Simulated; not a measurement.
# ThAu2Si2 (ThCr2Si2 type): Hubbard U from linear response, part 4 of 4

Aim: compute U for the open shells of ThAu2Si2 (ThCr2Si2 type) from the response of their occupations, under several protocols, and apply it.

DFT with U by linear response, scalar-relativistic, plane waves, PAW. The steps go on from the part before.

## Step 5: PBE, one shot, started from U = 0, 2×2×2 q-mesh, orthogonalised atomic projectors

File input.yaml:

```yaml
crystal:
  lattice:
    - [-2.1687822965, 2.1687822965, 5.0724531307]
    - [2.1687822965, -2.1687822965, 5.0724531307]
    - [2.1687822965, 2.1687822965, -5.0724531307]
  atoms:
    - { symbol: Th, position: [0.0, 0.0, 0.0] }
    - { symbol: Au, position: [0.75, 0.25, 0.5] }
    - { symbol: Au, position: [0.25, 0.75, 0.5] }
    - { symbol: Si, position: [0.3861536168, 0.3861536168, 0.0] }
    - { symbol: Si, position: [0.6138463832, 0.6138463832, 0.0] }
basis:
  ecutwfc: 420
  ecutrho_ratio: 4
kpoints:
  mp_grid: { grid: [8, 8, 8] }
hamiltonian:
  xc: pbe
  hubbard:
    sites: [{ species: Th, l: f, u_eff: linear-response }]
    lr: { qmesh: [2, 2, 2] }
    projectors: ortho-atomic
scf:
  occupations: { method: gaussian, width: 0.05 }
output:
  forces: true
  stress: true
  eigenvalues: true
  populations: true
  hubbard: { sites: [{ species: Th, l: f }] }
  dos: { projected: true, de: 0.02 }
  write_density: true
  write_potential: true
  elf: true
  volumetric_format: npy
```

Command:

```console
> dft run input.yaml --threads 8 --pin off --max-ram 12288MiB --backend cpu --events-out ev --progress --plain --runs-dir out
```

Standard output:

```text
Warning: output.stress: scf.convergence.dr2_threshold = 1e-7 eV (the SCF's general default) is looser than the 5e-10 eV advised for a printed stress (1e-10 eV for each atom of the cell: 5). What an SCF threshold leaves in a stress goes as its square root, and in the free energy as the threshold itself, and one threshold admits the most on a small cell: of the crystals measured, under no hybrid functional and no lock of the moments, on runs that ended without the residual-converged pass, on stresses that held no estimate of that error, the worst erred by over 100 MPa in a component at 1e-7 eV an atom and by under 5 at 1e-10. Set scf.convergence.dr2_threshold to 5e-10 eV or tighter. The threshold is an SCF's pass mark: one that does not reach it within its budget of iterations ends unconverged, or closes short of it on a stop that the run arms, and scf.convergence.dr2_threshold's page says what that costs each kind of run
Warning: RAYON_NUM_THREADS=8 ignored (pool sized by the plan → 8); use --threads N
Engine: dft, aarch64-unknown-linux-gnu
Pseudopotentials: kind: paw
Pseudopotential: Th, paw, valence charge 12, recommended cutoff 420 eV (normal), Th.paw
Pseudopotential: Au, paw, valence charge 19, recommended cutoff 420 eV (normal), Au.paw
Pseudopotential: Si, paw, valence charge 4, recommended cutoff 420 eV (normal), Si.paw
Functional definition: PBE
  parameter kappa = 0.804
  parameter beta = 0.06672455060314922
  exchange = pbe_x(kappa = kappa, mu = beta*pi^2/3)
  correlation = pbe_c(beta = beta)
davidson cushion auto → on  (block headroom 6 < Hubbard manifold empty extent 7; pin scf.eigensolver.cushion to override)
LR-U cycle 1: input U_eff = [0.000] eV
Crystal: 5 atoms, lattice volume = 95.435 Å³
Basis set: ecut = 420 eV, 1865 PW (Γ), exchange–correlation on 80×80×80 points (8 copies of the dense FFT grid, shifted against one another)
Bands: 35, of which v1, the nominal top of the filled ones, is band 29 counted from 1 (28 counted from 0)
Symmetry: 16 space group operations
Space group: I4/mmm (ITA 139), of the structure as read, at distance tolerance 4.6e-5 Å
k-points: 59 of 512
Non-local potential: Th, projectors of the file, l = 0: 3, l = 1: 2, l = 2: 2, l = 3: 3
Non-local potential: Au, projectors of the file, l = 0: 3, l = 1: 2, l = 2: 2, l = 3: 1
Non-local potential: Si, projectors of the file, l = 0: 2, l = 1: 2, l = 2: 2
PAW form: soft (Blöchl's): semilocal exchange-correlation on the pseudo side does not see the compensation charge
PAW one-centre angular grid: Th, 590 points (default); XC on 64 Gauss nodes
PAW one-centre angular grid: Au, 590 points (default); XC on 64 Gauss nodes
PAW one-centre angular grid: Si, 110 points (default); XC on 64 Gauss nodes
Initial density: superposition of atomic densities (chi_scale 0.1, normalization cell, long waves kept (reshape's long-wave potential 0.00 eV rms))
Initial wavefunctions: pseudopotential atomic-orbital guess
Functional: x = pbe(κ = 0.804, μ = 0.2195149727645171), c = pbe(β = 0.06672455060314922)
SCF iter   1: F=—  HF=-40828.604080 eV  |F-HF|=—  |Δ(HF+E_count)|=         —  Δρ=3.97e-1  dr2=3.96e2  ethr=1.00e-1  ⟨swp⟩=3.6  Hψ=6290  notcnv=0
preconditioner: auto → Kerker (q_TF=auto, 2.511 Å⁻¹)  [metal: Δε(μ)=0.006 eV  Ē_g=6.077 eV  σ=0.050 eV  W_gap=0.07  n_scr=32 (ndim 8)  ℏωp=24.0 eV  f_vac=0.000  D(μ)=12.49/eV (n_scr^D=202)]
SCF iter   2: F=—  HF=-40813.717257 eV  |F-HF|=—  |Δ(HF+E_count)|=    1.49e1  Δρ=1.38e-1  dr2=2.57e1  ethr=1.00e-1  ⟨swp⟩=5.0  Hψ=6537  notcnv=0  defer=2
SCF iter   3: F=—  HF=-40809.568115 eV  |F-HF|=—  |Δ(HF+E_count)|=    4.15e0  Δρ=8.13e-2  dr2=1.02e1  ethr=4.42e-2  ⟨swp⟩=2.3  Hψ=4562  notcnv=0  defer=6
iter 4 solved again at ethr=7.61e-4 eV; its pass at ethr=1.75e-2 eV (dr2=4.41e-1 eV) is discarded
SCF iter   4: F=—  HF=-40806.911446 eV  |F-HF|=—  |Δ(HF+E_count)|=    2.66e0  Δρ=1.69e-2  dr2=4.44e-1  ethr=7.61e-4  ⟨swp⟩=4.3  Hψ=10836  notcnv=0  defer=23
SCF iter   5: F=—  HF=-40806.747029 eV  |F-HF|=—  |Δ(HF+E_count)|=   1.64e-1  Δρ=6.48e-3  dr2=9.72e-2  ethr=7.61e-4  ⟨swp⟩=5.3  Hψ=6075  notcnv=0  defer=3
SCF iter   6: F=—  HF=-40806.740984 eV  |F-HF|=—  |Δ(HF+E_count)|=   6.05e-3  Δρ=3.52e-3  dr2=3.27e-2  ethr=1.68e-4  ⟨swp⟩=3.4  Hψ=4764  notcnv=0
SCF iter   7: F=—  HF=-40806.737105 eV  |F-HF|=—  |Δ(HF+E_count)|=   3.88e-3  Δρ=2.14e-3  dr2=1.14e-2  ethr=5.65e-5  ⟨swp⟩=3.0  Hψ=4604  notcnv=0
SCF iter   8: F=—  HF=-40806.735549 eV  |F-HF|=—  |Δ(HF+E_count)|=   1.56e-3  Δρ=1.07e-3  dr2=2.78e-3  ethr=1.97e-5  ⟨swp⟩=3.2  Hψ=4441  notcnv=0  defer=1
SCF iter   9: F=—  HF=-40806.735099 eV  |F-HF|=—  |Δ(HF+E_count)|=   4.49e-4  Δρ=2.88e-4  dr2=1.96e-4  ethr=4.80e-6  ⟨swp⟩=3.6  Hψ=4787  notcnv=0
[... 6 lines left out ...]
SCF 1 converged in 15 iterations: F = -40806.735079 eV  dr2 = 1.91e-12
LR-U reference ψ shed before the perturbed-orbit SCFs — 0.06 GiB of wavefunction and exchange-operator storage released
NSCF: frozen V_eff on 59 k-points
NSCF: frozen V_eff on 300 k-points
DFPT response loops at q = (0, -0.5, 0) (fractional): preconditioner auto → Kerker (q_TF=auto, 2.511 Å⁻¹) (partly filled bands, converged f_vac=0.000); β = 1.00, the filter's whole step (`scf.mixing.beta` (0.50) is not read by the response loops under this deck's `scf.mixing.preconditioner`; to damp them name `kerker` or `kerker_dos`, under which they read `scf.mixing.beta`, and type it under 1.00, their step now; both keys bind the ground state too); Broyden in place of MSR1
NSCF: frozen V_eff on 190 k-points
DFPT response loops at q = (0, 0, -0.5) (fractional): mixed as the last ones told, above
NSCF: frozen V_eff on 59 k-points
DFPT response loops at q = (0, 0, 0) (fractional): mixed as the last ones told, above
NSCF: frozen V_eff on 118 k-points
DFPT response loops at q = (-0.5, -0.5, -0.5) (fractional): mixed as the last ones told, above
LR-U cycle 1: largest |computed − input| of the U and V asked for = 2.1175 eV
LR-U result after 1 cycle(s), on the 2×2×2 q mesh at shift [0, 0, 0]:
  orbit [0]: n₀ = 0.6986, χ₀ = -0.4283 eV⁻¹, χ = -0.2242 eV⁻¹, U = 2.117 eV (written back: yes)
  q = [0.0000, 0.0000, 0.0000], weight 0.1250: sites [0] shifted on 59 pairs of k-points with 35 bands, 6 passes, the loops' stops and last bands leave some 1.1e-4 eV⁻¹ in χ
  q = [0.0000, 0.0000, -0.5000], weight 0.2500: sites [0] shifted on 95 pairs of k-points with 35 bands, 4 passes, the loops' stops and last bands leave some 1.4e-4 eV⁻¹ in χ
  q = [0.0000, -0.5000, 0.0000], weight 0.5000: sites [0] shifted on 150 pairs of k-points with 35 bands, 4 passes, the loops' stops and last bands leave some 2.3e-4 eV⁻¹ in χ
  q = [-0.5000, -0.5000, -0.5000], weight 0.1250: sites [0] shifted on 59 pairs of k-points with 35 bands, 6 passes, the loops' stops and last bands leave some 1.3e-4 eV⁻¹ in χ
SCF iter   1: F=—  HF=-40823.914172 eV  |F-HF|=—  |Δ(HF+E_count)|=         —  Δρ=2.98e-1  dr2=2.20e2  ethr=3.10e-3  ⟨swp⟩=5.6  Hψ=7761  notcnv=0
preconditioner: auto → Kerker (q_TF=auto, 2.511 Å⁻¹)  [metal: Δε(μ)=0.001 eV  Ē_g=6.648 eV  σ=0.050 eV  W_gap=0.01  n_scr=32 (ndim 8)  ℏωp=24.0 eV  f_vac=0.000  D(μ)=9.62/eV (n_scr^D=114)]
SCF iter   2: F=—  HF=-40808.121457 eV  |F-HF|=—  |Δ(HF+E_count)|=    1.58e1  Δρ=9.02e-2  dr2=8.99e0  ethr=3.10e-3  ⟨swp⟩=6.2  Hψ=6987  notcnv=0  defer=27
preconditioner: auto → Resta (q_TF=auto, 2.511 Å⁻¹)  ε∞=7.0  [insulator: Δε(μ)=0.081 eV  Ē_g=9.849 eV  σ=0.050 eV  W_gap=0.64  n_scr=32 (ndim 8)  ℏωp=24.0 eV  f_vac=0.000  D(μ)=1.04/eV (n_scr^D=2)  ε∞_Penn≈7.0]
SCF iter   3: F=—  HF=-40806.746180 eV  |F-HF|=—  |Δ(HF+E_count)|=    1.38e0  Δρ=4.65e-2  dr2=2.68e0  ethr=3.10e-3  ⟨swp⟩=3.4  Hψ=4722  notcnv=0  defer=76
SCF iter   4: F=—  HF=-40806.147872 eV  |F-HF|=—  |Δ(HF+E_count)|=   5.98e-1  Δρ=6.35e-3  dr2=3.49e-2  ethr=3.10e-3  ⟨swp⟩=4.8  Hψ=5121  notcnv=0  defer=86
SCF iter   5: F=—  HF=-40806.130781 eV  |F-HF|=—  |Δ(HF+E_count)|=   1.71e-2  Δρ=1.68e-3  dr2=2.70e-3  ethr=6.02e-5  ⟨swp⟩=4.1  Hψ=3822  notcnv=0  defer=86
SCF iter   6: F=—  HF=-40806.130561 eV  |F-HF|=—  |Δ(HF+E_count)|=   2.19e-4  Δρ=4.51e-4  dr2=3.11e-4  ethr=4.66e-6  ⟨swp⟩=2.2  Hψ=3574  notcnv=0  defer=85
SCF iter   7: F=—  HF=-40806.130528 eV  |F-HF|=—  |Δ(HF+E_count)|=   3.33e-5  Δρ=1.13e-4  dr2=2.85e-5  ethr=5.36e-7  ⟨swp⟩=2.6  Hψ=3063  notcnv=0  defer=85
SCF iter   8: F=—  HF=-40806.130520 eV  |F-HF|=—  |Δ(HF+E_count)|=   8.16e-6  Δρ=4.86e-5  dr2=5.62e-6  ethr=4.92e-8  ⟨swp⟩=1.8  Hψ=2371  notcnv=0  defer=85
SCF iter   9: F=—  HF=-40806.130519 eV  |F-HF|=—  |Δ(HF+E_count)|=   1.02e-6  Δρ=1.53e-5  dr2=5.84e-7  ethr=9.69e-9  ⟨swp⟩=2.1  Hψ=2688  notcnv=0  defer=85
SCF iter  10: F=-40806.130519 eV  HF=-40806.130519 eV  |F-HF|=1.62e-9  |Δ(HF+E_count)|=   1.25e-7  Δρ=1.10e-6  dr2=2.18e-9  ethr=1.72e-10  ⟨swp⟩=18.3  Hψ=17147  notcnv=0
SCF 2 converged in 10 iterations: F = -40806.130519 eV  dr2 = 2.18e-9
  Residual-converged pass: ⟨swp⟩=1.0  Hψ=2303  notcnv=0  max |occ|·‖R‖ = 7.1e-9 eV (tolerance 1.0e-8 eV)  dr2=2.18e-9  dr2_onsite=1.31e-10  max |Δocc| = 5.4e-10
SCF converged after 10 iterations
Free energy (F): -40806.130519 eV
Harris-Foulkes:  -40806.130519 eV  (|F-HF|=1.62e-9)
Internal energy: -40806.128404 eV  (E = F + TS)
E sigma→0 (E₀):  -40806.129461 eV
Entropy (-TS):   -0.002115 eV (-0.423 meV/atom)
Fermi energy:    16.681027 eV
--- Per-component energies (eV) ---
  E_band       = -538.241738
  E_kinetic    = 1517.073716
  E_local      = -5666.627719  (includes V_loc(G=0)·N_el)
  E_nonlocal   = 348.646883
  E_hartree    = 2429.338621
  E_xc         = -959.671553
  E_vxc        = -827.605048  (∫ρ·V_xc dr)
  E_hubbard    = 0.511962  (on-site DFT+U / exact-exchange correction)
  E_vhub       = 0.490478  (the Hubbard potential's part of the band-sum identity)
  E_paw        = -32483.211643  (= ΣΔE_a)
  E_vpaw       = -768.903249  (= ΣTr[D̂ρ^β])
  E_aug_tail   = 0.002777  (compensation charges beyond the density's cutoff)
  E_ewald      = -5992.191448
  E_smearing   = -0.002115  (= −TS)
  E_closure    = 0.000000  (closes the sum)
  Σ components = -40806.130519   (vs F -40806.130519, Δ=0.00e0)
--- Forces (eV/Å), atoms counted from 1 ---
  atom   1  Th     0.00000000     0.00000000    -0.00000000
  atom   2  Au    -0.00000000     0.00000000     0.00000000
  atom   3  Au     0.00000000    -0.00000000     0.00000000
  atom   4  Si    -0.00000000    -0.00000000    -0.03640721
  atom   5  Si     0.00000000     0.00000000     0.03640721
  max |Σ_I F_I| component: 1.04e-17 eV/Å
--- Stress (GPa, compression-positive) ---
        2.507461       0.000000      -0.000000
        0.000000       2.507461       0.000000
        0.000000      -0.000000       3.303260
  P = ⅓ Tr σ = 2.7727 GPa (27.727 kbar)
--- Band table (eV; the first three rows and the last of 59) ---
  k-point 0: bands = ["-90.2593", "-90.2553", "-41.7085", "-41.7085", "-41.7033", "-41.6940", "-41.6572", "-41.6572", "-23.9829", "-1.9302", "-1.7426", "-1.7426", "4.7273", "7.6690", "8.7788", "9.7188", "9.9698", "9.9698", "11.3109", "11.3109", "11.4159", "12.0453", "12.0696", "12.5318", "13.0339", "13.8171", "13.8171", "14.5683", "16.1104", "16.1104", "16.6421", "18.1235", "18.6079", "18.8917", "18.9082"]
  k-point 1: bands = ["-90.2590", "-90.2557", "-41.7093", "-41.7027", "-41.7004", "-41.6946", "-41.6655", "-41.6566", "-23.9808", "-1.9235", "-1.7990", "-1.7755", "5.0448", "7.7587", "8.9965", "9.6424", "9.9859", "10.1290", "10.9517", "11.1810", "11.3753", "11.8639", "12.0046", "12.0563", "12.5118", "13.8571", "14.3099", "14.4114", "15.1976", "16.6974", "17.6210", "18.3825", "18.5923", "18.9025", "18.9335"]
  k-point 2: bands = ["-90.2583", "-90.2567", "-41.7110", "-41.7011", "-41.6961", "-41.6855", "-41.6808", "-41.6551", "-23.9760", "-1.9080", "-1.9051", "-1.8533", "5.7552", "7.9580", "8.8982", "9.8563", "10.2021", "10.4435", "10.5421", "10.5459", "11.1970", "11.4920", "11.5217", "11.7282", "12.4548", "13.8167", "14.2782", "14.6429", "14.7109", "17.7830", "18.2541", "18.5457", "18.6002", "18.6203", "18.7074"]
  k-point 58: bands = ["-90.2593", "-90.2564", "-41.7078", "-41.7078", "-41.7037", "-41.6929", "-41.6574", "-41.6574", "-23.9819", "-2.0246", "-1.7346", "-1.7346", "5.9542", "6.3000", "9.1529", "9.7388", "9.7388", "9.7434", "10.5965", "10.8566", "11.1687", "11.1687", "12.0459", "13.0337", "14.2725", "14.2725", "15.2116", "15.2240", "17.7417", "17.7527", "17.8665", "18.0046", "18.0046", "18.5541", "18.6946"]
Occupation matrices written to <dir>
--- Löwdin populations: 5 sites ---
  site symbol       q [e]
     0     Th     12.1616
     1     Au     18.3269
     2     Au     18.3269
     3     Si      4.3609
     4     Si      4.3609
  spilling = 0.007980 (of n_electrons = 58.000000)
--- Occupation matrices: 1 shell (run DFT+U table (ortho-atomic); ε = 2.01e-4) ---
  Th0 f_5F: site group D4h (4/mmm)
  Th0 f_5F -      Tr n = 0.2519  λ = 0.021 0.021 0.025 0.037 0.048 0.048 0.051  [2× xz2 0.31 Eu(1.00) | z3 1.00 A2u(1.00) | xyz 1.00 B1u(1.00) | 2× x(x2-3y2) 0.31 Eu(1.00) | z(x2-y2) 1.00 B2u(1.00)]
  Tr n, λ and their labels are of the run-group-symmetrised matrices; stabiliser: 32 of 32 elements of G0×{1,Θ} (closed), max defect 1.6e-16 at τ = 4.3e-5
```

Wall time 35 s (8 threads of Arm Neoverse V2, shared host); peak memory 1.4 GiB.

In short: volume 19.087 Å³/atom, pressure 2.77 GPa, metallic.

U = χ0⁻¹ − χ⁻¹ is taken from the full response matrices; their on-site elements and the result:

```
shell on atoms  occupation in the state that responds  χ0 (1/eV)  χ (1/eV)  U (eV)
          Th 1                                   0.70     -0.428    -0.224    2.12
```

States per cell in windows of 1 eV (zero at the Fermi level), total and by projection:

```
from  to  total  Au 5d  Si 3p  Th 6d  Th 5f
  -7  -6   6.76   5.13   0.92   0.28   0.03
  -6  -5   9.80   8.29   0.74   0.29   0.05
  -5  -4   2.66   1.74   0.49   0.10   0.02
  -4  -3   1.44   0.46   0.42   0.23   0.02
  -3  -2   3.54   0.97   1.30   0.73   0.06
  -2  -1   2.09   0.39   0.70   0.61   0.10
  -1   0   1.43   0.19   0.43   0.44   0.16
   0   1   2.54   0.15   0.32   0.79   0.61
```

Below -7 eV the file holds 4.2 more states, down to its end at -10 eV.

The projection uses the shells of the potentials' files: it has no valence p orbitals on Au, so such weight is missing from the shares.

## Step 6: Results

This closing draws on all 4 parts.

| protocol | U (eV) | gap with that U (eV) | pressure (GPa) | wall time | CPU time |
| --- | --- | --- | --- | --- | --- |
| PBE, one shot, started from U = 0, 2×2×2 q-mesh, all-electron orthogonalised atomic projectors | 2.29 on Th | metal | 2.8 | 36 s | 4.5 min |
| PBE, self-consistent, started from U = 0, 2×2×2 q-mesh, all-electron orthogonalised atomic projectors | 1.98 on Th | metal | 2.7 | 2.2 min | 17 min |
| r²SCAN, self-consistent, started from U = 0, 2×2×2 q-mesh, all-electron orthogonalised atomic projectors | 1.97 on Th | metal | 1.0 | 7.7 min | 60 min |
| PBE, one shot, started from U = 0, 2×2×2 q-mesh, orthogonalised atomic projectors | 2.12 on Th | metal | 2.8 | 35 s | 4.5 min |

U on the Th atoms ranges from 2.0 to 2.3 eV over these protocols: it depends on the protocol, as the rows show. The base state had no gap (PBE); with the computed U the gap is zero in every run. Spin–orbit coupling is left out, though the cell holds Th; in elements this heavy it can shift levels and gaps by tenths of an eV.
